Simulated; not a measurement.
# C2HF (SMILES C#CF) at PBE-QIDH/cc-pVTZ

Aim: the electronic atomisation energy of C2HF at PBE-QIDH/cc-pVTZ, from 4 runs. 

The results are computed with an electronic-structure code.

58 further runs of the same task are left out: 3 that didn't finish, 55 set aside as unsound or not needed.

### Step 1. The system as given

The species is C2HF (4 atoms), meant as a singlet with charge 0. As SMILES, `C#CF`. Geometry: relaxed at PBE0-D4/def2-TZVP.

Bond lengths: C1–C2 1.192 Å, C2–F3 1.270 Å, C1–H4 1.063 Å. Angles: C1–C2–F3 180.0°, C2–C1–H4 180.0°.

### Step 2. The energy at PBE-QIDH/cc-pVTZ

in.yaml reads:

```yaml
basis:
  gaussian: {orbitals: cc-pVTZ}
crystal:
  periodic: [false, false, false]
  atoms:
    - {symbol: C, position_ang: [-0.361030, 0.453110, -0.290220]}
    - {symbol: C, position_ang: [0.303270, -0.380840, 0.243810]}
    - {symbol: F, position_ang: [1.010600, -1.269010, 0.812300]}
    - {symbol: H, position_ang: [-0.952830, 1.196740, -0.765890]}
hamiltonian: {xc: {name: PBE-QIDH}}
correlation: {frozen_orbitals: {C: 1, F: 1, H: 0}}
accuracy: high
output: {orbitals: {seedname: orbitals}}
```

Started as:

```
$ dft run in.yaml --threads 1 --pin off --max-ram 3480MiB --events-out events.jsonl --progress --plain --runs-dir runs
```

Standard output:

```text
Warning: RAYON_NUM_THREADS=1 ignored (pool sized by the plan → 1); use --threads N
Functional definition: PBE-QIDH
  name "PBE-QIDH"
  parameter a = 3^(-1/3)
  parameter c = 1/3
  exchange = (1 - a)*pbe_x + a*exact_x
  correlation = (1 - c)*pbe_c + c*(mp2_os + mp2_ss)
1550 factors; integrals over basis functions are off by at most 2.5e-9 eV
mean field evaluation 1: about -4792.2665 eV, gradient 3.1e1 eV
mean field evaluation 2: about -4792.2713 eV, gradient 3.1e1 eV
mean field evaluation 4: about -4794.1848 eV, gradient 5.6e0 eV
mean field evaluation 8: about -4794.2568 eV, gradient 3.4e-2 eV
mean field evaluation 16: about -4794.2568 eV, gradient 1.0e-6 eV
mean field -4794.25684759 eV, -176.1856894850 hartree, gradient 1.5e-8 eV, S^2 0.000000; 0 other end points of the search recorded, 0 dependent functions left out
3 core orbitals not correlated: weight in the atoms' cores, before any rotation towards them, 1.000 or more for the frozen orbitals, at most 0.000 for the correlated occupied ones
reference -4794.25684825 eV, -176.1856895093 hartree; 8, 8 occupied and 93, 93 virtual orbitals, 1550 factors
second order -16.82579226 eV of doubles, -0.00000000 eV of singles
Total energy: -4799.86544567 eV, -176.3918016629 hartree
```

It took 4.2 s on 1 thread of Arm Neoverse V2, shared host; peak memory 0.22 GiB.

### Step 3. The C atom at the same level

input.yaml reads:

```yaml
basis:
  gaussian:
    orbitals: cc-pVTZ
crystal:
  periodic: [false, false, false]
  atoms:
    - {symbol: C, position_ang: [0.000000, 0.000000, 0.000000]}
accuracy: high
magnetization:
  spin_polarized: true
  initial_magnetization: 2
total_charge: 0
correlation:
  frozen_orbitals: {C: 1}
hamiltonian:
  xc: {name: PBE-QIDH}
```

Run the same way, it converges to -37.79993 Eh (log not shown).

### Step 4. The F atom

input.yaml reads:

```yaml
crystal:
  periodic: [false, false, false]
  atoms:
    - symbol: F
      position_ang: [0.000000, 0.000000, 0.000000]
basis:
  gaussian: {orbitals: cc-pVTZ}
magnetization: {spin_polarized: true, initial_magnetization: 1}
hamiltonian: {xc: {name: PBE-QIDH}}
correlation: {frozen_orbitals: {F: 1}}
accuracy: high
```

Run the same way, it converges to -99.66031 Eh (log not shown).

### Step 5. The H atom at the same level

input.yaml reads:

```yaml
crystal:
  periodic: [false, false, false]
  atoms:
    - {symbol: H, position_ang: [0.000000, 0.000000, 0.000000]}
basis:
  gaussian:
    orbitals: cc-pVTZ
magnetization:
  spin_polarized: true
  initial_magnetization: 1
accuracy: high
correlation:
  frozen_orbitals: {H: 0}
hamiltonian:
  xc: {name: PBE-QIDH}
```

Started as:

```
$ dft run input.yaml --threads 1 --pin off --max-ram 3480MiB --events-out events.jsonl --progress --plain --runs-dir runs
```

Standard output, shortened:

```text
Warning: RAYON_NUM_THREADS=1 ignored (pool sized by the plan → 1); use --threads N
[... 6 set-up lines as earlier in the session ...]
92 factors; integrals over basis functions are off by at most 8.9e-10 eV
mean field evaluation 1: about -13.6292 eV, gradient 1.3e0 eV
mean field evaluation 2: about -13.6290 eV, gradient 1.3e0 eV
mean field evaluation 4: about -13.6546 eV, gradient 1.1e-3 eV
mean field evaluation 8: about -13.6545 eV, gradient 2.5e-5 eV
mean field -13.65450056 eV, -0.5017936403 hartree, gradient 4.9e-10 eV, S^2 0.750000; 0 other end points of the search recorded, 0 dependent functions left out
reference -13.65450136 eV, -0.5017936697 hartree; 1, 0 occupied and 13, 14 virtual orbitals, 92 factors
second order 0.00000000 eV of doubles, -0.00000000 eV of singles
Total energy: -13.65450136 eV, -0.5017936697 hartree
```

Run time: 0.14 s. Hardware: 1 thread of Arm Neoverse V2, shared host.

### Step 6. Results

At PBE-QIDH/cc-pVTZ, 3 core orbitals frozen:

```
                                     quantity          value
                       molecule: total energy  -176.39180 Eh
  molecule: HOMO energy (SCF part's orbitals)      -10.36 eV
  molecule: LUMO energy (SCF part's orbitals)        3.18 eV
molecule: HOMO–LUMO gap (SCF part's orbitals)       13.54 eV
                         C atom: total energy   -37.79993 Eh
                                 C atom: ⟨S²⟩          2.006
                         F atom: total energy   -99.66031 Eh
                                 F atom: ⟨S²⟩          0.752
                         H atom: total energy    -0.50179 Eh
                                 H atom: ⟨S²⟩          0.750
                electronic atomisation energy      17.139 eV
```

**Reading.** Taking the molecule apart into free atoms costs 17.14 eV (395 kcal/mol), before zero-point energy and without spin-orbit coupling.
